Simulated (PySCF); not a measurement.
**Solver options tried on Cd**

Aim: find out which solver settings change the answer for Cd.

Method: each script names its method and basis; program: PySCF 2.14.0.

2 further runs of the same task are left out: 2 for a known fault of the program.

### 1 The atom

Cd: 1 atom, charge 0, spin multiplicity 1.

### 2 The run that the others are compared with

File input.py:

```python
from pyscf import gto, scf

mol = gto.M(
    atom='Cd 0 0 0',
    basis='x2c-svpall',
    charge=0,
    spin=0,
    symmetry=True,
    verbose=3,
)
mf = scf.RHF(mol)
mf = mf.sfx2c1e()
mf.kernel()
mf.analyze()
print('orbital energies (hartree):', mf.mo_energy[..., max(0, mol.nelec[1]-3):mol.nelec[0]+3].round(4))
```

Launch:

```
OMP_NUM_THREADS=1 python input.py
```

The log of this run is left out.

Base result: E(SCF) = -5590.873629 Eh.

### 3 Second-order solver on

Variant 1 changes second-order solver: off → on.

Edit input.py of step 2 so:

```diff
@@ -12,2 +12,3 @@
 mf = mf.sfx2c1e()
+mf = mf.newton()
 mf.kernel()
```

Launch:

```
OMP_NUM_THREADS=1 python input.py
```

Log:

```text
converged SCF energy = -5590.87362883671
Wave-function symmetry id = 0
occupancy for each irrep:    s+0  p-1  p+0  p+1  d-2  d-1  d+0  d+1  d+2  f-3  f-2  f-1  f+0  f+1  f+2  f+3
                               5    3    3    3    2    2    2    2    2    0    0    0    0    0    0    0
**** MO energy ****
MO #1 (s+0 #1), energy= -986.416872062174 occ= 2
MO #2 (s+0 #2), energy= -149.61216255476 occ= 2
MO #3 (p-1 #1), energy= -134.079547076515 occ= 2
MO #4 (p+0 #1), energy= -134.079547076514 occ= 2
MO #5 (p+1 #1), energy= -134.079547076514 occ= 2
MO #6 (s+0 #3), energy= -29.2865024163414 occ= 2
MO #7 (p-1 #2), energy= -24.0427656369068 occ= 2
MO #8 (p+0 #2), energy= -24.0427656368995 occ= 2
MO #9 (p+1 #2), energy= -24.042765636914 occ= 2
MO #10 (d-2 #1), energy= -15.8290882307347 occ= 2
MO #11 (d-1 #1), energy= -15.8290882307388 occ= 2
MO #12 (d+0 #1), energy= -15.8290882307357 occ= 2
MO #13 (d+1 #1), energy= -15.8290882307387 occ= 2
MO #14 (d+2 #1), energy= -15.8290882307363 occ= 2
MO #15 (s+0 #4), energy= -4.74533878660095 occ= 2
MO #16 (p-1 #3), energy= -3.11667550701617 occ= 2
MO #17 (p+0 #3), energy= -3.11667550701466 occ= 2
MO #18 (p+1 #3), energy= -3.11667550701856 occ= 2
MO #19 (d-2 #2), energy= -0.72261521532013 occ= 2
MO #20 (d-1 #2), energy= -0.722615215319875 occ= 2
MO #21 (d+0 #2), energy= -0.722615215328675 occ= 2
MO #22 (d+1 #2), energy= -0.722615215318042 occ= 2
MO #23 (d+2 #2), energy= -0.72261521532996 occ= 2
MO #24 (s+0 #5), energy= -0.281099852855843 occ= 2
MO #25 (p-1 #4), energy= 0.047464757675998 occ= 0
MO #26 (p+0 #4), energy= 0.047464757661333 occ= 0
MO #27 (p+1 #4), energy= 0.0474647576743944 occ= 0
MO #28 (s+0 #6), energy= 0.163832767108228 occ= 0
MO #29 (p-1 #5), energy= 0.268408772434316 occ= 0
MO #30 (p+0 #5), energy= 0.268408772425939 occ= 0
MO #31 (p+1 #5), energy= 0.268408772423451 occ= 0
MO #32 (d-2 #3), energy= 0.311310841135252 occ= 0
MO #33 (d-1 #3), energy= 0.311310841128903 occ= 0
MO #34 (d+0 #3), energy= 0.311310841137097 occ= 0
MO #35 (d+1 #3), energy= 0.311310841123109 occ= 0
MO #36 (d+2 #3), energy= 0.311310841127543 occ= 0
MO #37 (d-2 #4), energy= 1.30180044106133 occ= 0
MO #38 (d-1 #4), energy= 1.3018004410618 occ= 0
MO #39 (d+0 #4), energy= 1.30180044105908 occ= 0
MO #40 (d+1 #4), energy= 1.3018004410548 occ= 0
MO #41 (d+2 #4), energy= 1.30180044106302 occ= 0
MO #42 (p-1 #6), energy= 1.55800106614445 occ= 0
MO #43 (p+0 #6), energy= 1.558001066142 occ= 0
MO #44 (p+1 #6), energy= 1.55800106618154 occ= 0
MO #45 (f-3 #1), energy= 3.11696380052489 occ= 0
MO #46 (f-2 #1), energy= 3.11696380051353 occ= 0
MO #47 (f-1 #1), energy= 3.116963800524 occ= 0
MO #48 (f+0 #1), energy= 3.11696380052948 occ= 0
MO #49 (f+1 #1), energy= 3.1169638005218 occ= 0
MO #50 (f+2 #1), energy= 3.11696380052098 occ= 0
MO #51 (f+3 #1), energy= 3.11696380052 occ= 0
MO #52 (d-2 #5), energy= 5.28651565661354 occ= 0
MO #53 (d-1 #5), energy= 5.28651565662109 occ= 0
MO #54 (d+0 #5), energy= 5.28651565660901 occ= 0
MO #55 (d+1 #5), energy= 5.28651565662652 occ= 0
MO #56 (d+2 #5), energy= 5.28651565662427 occ= 0
 ** Mulliken atomic charges  **
charge of    0Cd =     -0.00000
Dipole moment(X, Y, Z, Debye): -0.00000, -0.00000,  0.00000
orbital energies (hartree): [-0.7226 -0.7226 -0.2811  0.0475  0.0475  0.0475]
```

It took 1.1 s on 1 thread of Intel Xeon 6975P-C, shared host.

Result: E(SCF) = -5590.873629 Eh (no change).

### 4 Cycle limit 8

Variant 2 changes cycle limit: 50 → 8.

Edit input.py of step 2 so:

```diff
@@ -12,2 +12,3 @@
 mf = mf.sfx2c1e()
+mf.max_cycle = 8
 mf.kernel()
```

Launch:

```
OMP_NUM_THREADS=1 python input.py
```

Log:

```text
converged SCF energy = -5590.87362883672
Wave-function symmetry id = 0
occupancy for each irrep:    s+0  p-1  p+0  p+1  d-2  d-1  d+0  d+1  d+2  f-3  f-2  f-1  f+0  f+1  f+2  f+3
                               5    3    3    3    2    2    2    2    2    0    0    0    0    0    0    0
**** MO energy ****
MO #1 (s+0 #1), energy= -986.4168711306 occ= 2
MO #2 (s+0 #2), energy= -149.612161620311 occ= 2
MO #3 (p-1 #1), energy= -134.079546137856 occ= 2
MO #4 (p+0 #1), energy= -134.079546137856 occ= 2
MO #5 (p+1 #1), energy= -134.079546137855 occ= 2
MO #6 (s+0 #3), energy= -29.2865015810028 occ= 2
MO #7 (p-1 #2), energy= -24.0427647999285 occ= 2
MO #8 (p+0 #2), energy= -24.0427647999212 occ= 2
MO #9 (p+1 #2), energy= -24.0427647999357 occ= 2
MO #10 (d-2 #1), energy= -15.8290873926542 occ= 2
MO #11 (d-1 #1), energy= -15.8290873926584 occ= 2
MO #12 (d+0 #1), energy= -15.8290873926551 occ= 2
MO #13 (d+1 #1), energy= -15.8290873926583 occ= 2
MO #14 (d+2 #1), energy= -15.8290873926559 occ= 2
MO #15 (s+0 #4), energy= -4.74533810745502 occ= 2
MO #16 (p-1 #3), energy= -3.11667486426718 occ= 2
MO #17 (p+0 #3), energy= -3.11667486426578 occ= 2
MO #18 (p+1 #3), energy= -3.11667486426967 occ= 2
MO #19 (d-2 #2), energy= -0.722614690891826 occ= 2
MO #20 (d-1 #2), energy= -0.722614690892334 occ= 2
MO #21 (d+0 #2), energy= -0.722614690900345 occ= 2
MO #22 (d+1 #2), energy= -0.722614690890153 occ= 2
MO #23 (d+2 #2), energy= -0.722614690902497 occ= 2
MO #24 (s+0 #5), energy= -0.281099688842377 occ= 2
MO #25 (p-1 #4), energy= 0.0474648252108769 occ= 0
MO #26 (p+0 #4), energy= 0.0474648251962189 occ= 0
MO #27 (p+1 #4), energy= 0.0474648252093004 occ= 0
MO #28 (s+0 #6), energy= 0.163832839296875 occ= 0
MO #29 (p-1 #5), energy= 0.268408890853971 occ= 0
MO #30 (p+0 #5), energy= 0.268408890845617 occ= 0
MO #31 (p+1 #5), energy= 0.268408890843058 occ= 0
MO #32 (d-2 #3), energy= 0.311310900895953 occ= 0
MO #33 (d-1 #3), energy= 0.311310900889541 occ= 0
MO #34 (d+0 #3), energy= 0.311310900897815 occ= 0
MO #35 (d+1 #3), energy= 0.311310900883796 occ= 0
MO #36 (d+2 #3), energy= 0.311310900888155 occ= 0
MO #37 (d-2 #4), energy= 1.30180070421373 occ= 0
MO #38 (d-1 #4), energy= 1.30180070421396 occ= 0
MO #39 (d+0 #4), energy= 1.30180070421162 occ= 0
MO #40 (d+1 #4), energy= 1.30180070420712 occ= 0
MO #41 (d+2 #4), energy= 1.30180070421525 occ= 0
MO #42 (p-1 #6), energy= 1.55800142477228 occ= 0
MO #43 (p+0 #6), energy= 1.55800142476978 occ= 0
MO #44 (p+1 #6), energy= 1.55800142480928 occ= 0
MO #45 (f-3 #1), energy= 3.11696439826004 occ= 0
MO #46 (f-2 #1), energy= 3.1169643982487 occ= 0
MO #47 (f-1 #1), energy= 3.11696439825912 occ= 0
MO #48 (f+0 #1), energy= 3.11696439826465 occ= 0
MO #49 (f+1 #1), energy= 3.11696439825693 occ= 0
MO #50 (f+2 #1), energy= 3.11696439825607 occ= 0
MO #51 (f+3 #1), energy= 3.11696439825514 occ= 0
MO #52 (d-2 #5), energy= 5.28651623601204 occ= 0
MO #53 (d-1 #5), energy= 5.28651623601929 occ= 0
MO #54 (d+0 #5), energy= 5.28651623600755 occ= 0
MO #55 (d+1 #5), energy= 5.28651623602479 occ= 0
MO #56 (d+2 #5), energy= 5.2865162360225 occ= 0
 ** Mulliken atomic charges  **
charge of    0Cd =     -0.00000
Dipole moment(X, Y, Z, Debye): -0.00000, -0.00000,  0.00000
orbital energies (hartree): [-0.7226 -0.7226 -0.2811  0.0475  0.0475  0.0475]
```

It took 1.1 s on 1 thread of Intel Xeon 6975P-C, shared host.

Result: E(SCF) = -5590.873629 Eh (no change).

### 5 Level shift -0.2 hartree

Variant 3 changes level shift: none → -0.2 hartree.

Edit input.py of step 2 so:

```diff
@@ -12,2 +12,3 @@
 mf = mf.sfx2c1e()
+mf.level_shift = -0.2
 mf.kernel()
```

Launch:

```
OMP_NUM_THREADS=1 python input.py
```

Log:

```text
converged SCF energy = -5590.87362883659
Wave-function symmetry id = 0
occupancy for each irrep:    s+0  p-1  p+0  p+1  d-2  d-1  d+0  d+1  d+2  f-3  f-2  f-1  f+0  f+1  f+2  f+3
                               5    3    3    3    2    2    2    2    2    0    0    0    0    0    0    0
**** MO energy ****
MO #1 (s+0 #1), energy= -986.416891335383 occ= 2
MO #2 (s+0 #2), energy= -149.612181116225 occ= 2
MO #3 (p-1 #1), energy= -134.079565808088 occ= 2
MO #4 (p+0 #1), energy= -134.079565808088 occ= 2
MO #5 (p+1 #1), energy= -134.079565808088 occ= 2
MO #6 (s+0 #3), energy= -29.2865201156932 occ= 2
MO #7 (p-1 #2), energy= -24.0427834978615 occ= 2
MO #8 (p+0 #2), energy= -24.0427834978542 occ= 2
MO #9 (p+1 #2), energy= -24.0427834978686 occ= 2
MO #10 (d-2 #1), energy= -15.8291062148358 occ= 2
MO #11 (d-1 #1), energy= -15.82910621484 occ= 2
MO #12 (d+0 #1), energy= -15.8291062148368 occ= 2
MO #13 (d+1 #1), energy= -15.8291062148399 occ= 2
MO #14 (d+2 #1), energy= -15.8291062148375 occ= 2
MO #15 (s+0 #4), energy= -4.74535453737566 occ= 2
MO #16 (p-1 #3), energy= -3.1166914102801 occ= 2
MO #17 (p+0 #3), energy= -3.11669141027865 occ= 2
MO #18 (p+1 #3), energy= -3.11669141028254 occ= 2
MO #19 (d-2 #2), energy= -0.722630070626605 occ= 2
MO #20 (d-1 #2), energy= -0.722630070627098 occ= 2
MO #21 (d+0 #2), energy= -0.7226300706351 occ= 2
MO #22 (d+1 #2), energy= -0.72263007062491 occ= 2
MO #23 (d+2 #2), energy= -0.722630070637267 occ= 2
MO #24 (s+0 #5), energy= -0.281103700364398 occ= 2
MO #25 (p-1 #4), energy= 0.0474608933236804 occ= 0
MO #26 (p+0 #4), energy= 0.0474608933090119 occ= 0
MO #27 (p+1 #4), energy= 0.0474608933220699 occ= 0
MO #28 (s+0 #6), energy= 0.163831074584309 occ= 0
MO #29 (p-1 #5), energy= 0.268404629488803 occ= 0
MO #30 (p+0 #5), energy= 0.268404629480471 occ= 0
MO #31 (p+1 #5), energy= 0.268404629477901 occ= 0
MO #32 (d-2 #3), energy= 0.311306735681574 occ= 0
MO #33 (d-1 #3), energy= 0.311306735675155 occ= 0
MO #34 (d+0 #3), energy= 0.311306735683435 occ= 0
MO #35 (d+1 #3), energy= 0.311306735669419 occ= 0
MO #36 (d+2 #3), energy= 0.311306735673774 occ= 0
MO #37 (d-2 #4), energy= 1.30179087199003 occ= 0
MO #38 (d-1 #4), energy= 1.30179087199027 occ= 0
MO #39 (d+0 #4), energy= 1.3017908719879 occ= 0
MO #40 (d+1 #4), energy= 1.30179087198341 occ= 0
MO #41 (d+2 #4), energy= 1.30179087199152 occ= 0
MO #42 (p-1 #6), energy= 1.55799035239363 occ= 0
MO #43 (p+0 #6), energy= 1.55799035239123 occ= 0
MO #44 (p+1 #6), energy= 1.55799035243065 occ= 0
MO #45 (f-3 #1), energy= 3.11694821361561 occ= 0
MO #46 (f-2 #1), energy= 3.11694821360427 occ= 0
MO #47 (f-1 #1), energy= 3.1169482136147 occ= 0
MO #48 (f+0 #1), energy= 3.11694821362022 occ= 0
MO #49 (f+1 #1), energy= 3.11694821361251 occ= 0
MO #50 (f+2 #1), energy= 3.11694821361161 occ= 0
MO #51 (f+3 #1), energy= 3.11694821361073 occ= 0
MO #52 (d-2 #5), energy= 5.28650090434892 occ= 0
MO #53 (d-1 #5), energy= 5.28650090435633 occ= 0
MO #54 (d+0 #5), energy= 5.28650090434459 occ= 0
MO #55 (d+1 #5), energy= 5.28650090436162 occ= 0
MO #56 (d+2 #5), energy= 5.28650090435943 occ= 0
 ** Mulliken atomic charges  **
charge of    0Cd =     -0.00000
Dipole moment(X, Y, Z, Debye): -0.00000, -0.00000,  0.00000
orbital energies (hartree): [-0.7226 -0.7226 -0.2811  0.0475  0.0475  0.0475]
```

Wall time 1.2 s (1 thread of Intel Xeon 6975P-C, shared host).

Outcome: E(SCF) = -5590.873629 Eh (no change).

(Part 1 of 2 ends here.)
